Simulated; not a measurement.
# CH₆AlFSi, SMILES C[SiH2][AlH][F]: vertical energies of changing the electron count

With the program through its Python package.

Interactive session:
```pycon
>>> import dft
>>> BASIS_SET = "6-31G*"
>>> FUNCTIONAL = "HF"
>>> def total_energy(molecule, charge=0, unpaired=0):
...     calc = (
...         molecule.calculation()
...         .basis(gaussian=BASIS_SET)
...         .functional(FUNCTIONAL)
...     )
...     if charge:
...         calc = calc.charge(charge)
...     if unpaired:
...         calc = calc.spin("collinear", total=unpaired)
...     return calc.run(threads=1, backend="cpu").report["free_energy_ev"]
...
>>> geometry_ang = [
...     ("C", (0.2662, 1.4036, -0.5389)),
...     ("Si", (-0.5336, 0.1804, 0.5989)),
...     ("Al", (0.2349, -1.9605, 0.0114)),
...     ("F", (-0.2005, -3.3934, 0.9541)),
...     ("H", (-0.154, 2.4507, -0.2999)),
...     ("H", (-0.0701, 1.2291, -1.5973)),
...     ("H", (1.3496, 1.4282, -0.453)),
...     ("H", (-1.956, 0.2296, 0.468)),
...     ("H", (-0.1438, 0.5117, 2.0272)),
...     ("H", (1.2905, -2.1306, -1.1675)),
... ]
>>> mol = dft.Crystal.molecule()
>>> for symbol, xyz in geometry_ang:
...     mol = mol.atom(symbol, xyz)
...
>>> # delta-SCF style differences, no relaxation
>>> parent = total_energy(mol, 0, 0)

>>> cation = total_energy(mol, 1, 1)
>>> print(f"E(N)   = {parent:.5f} eV")
E(N)   = -18277.14308 eV
>>> print(f"E(N-1) = {cation:.5f} eV  (1 unpaired)")
E(N-1) = -18267.93914 eV  (1 unpaired)
>>> print(f"vertical ionisation energy {cation - parent:.3f} eV")
vertical ionisation energy 9.204 eV
```

At this unrelaxed geometry removing an electron costs 9.20 eV.

Notes:
- Total energies depend on the basis set; only differences at equal settings carry meaning.
- The geometry is a force-field or estimated start, not a minimum of this method, and the basis set is short of its limit. All parts are taken at fixed geometry, without zero-point energy. At an unrelaxed start these energies can be a whole eV from those at the minimum, and a small affinity can change sign.
- Hartree-Fock leaves correlation out, so bond, atomisation and ionisation energies come out well too low.
- The whole script took 3 s on 1 thread of Arm Neoverse V1, on a shared host, peak memory 0.19 GiB.

(Lines on the test bed's own set-up are left out of the output.)
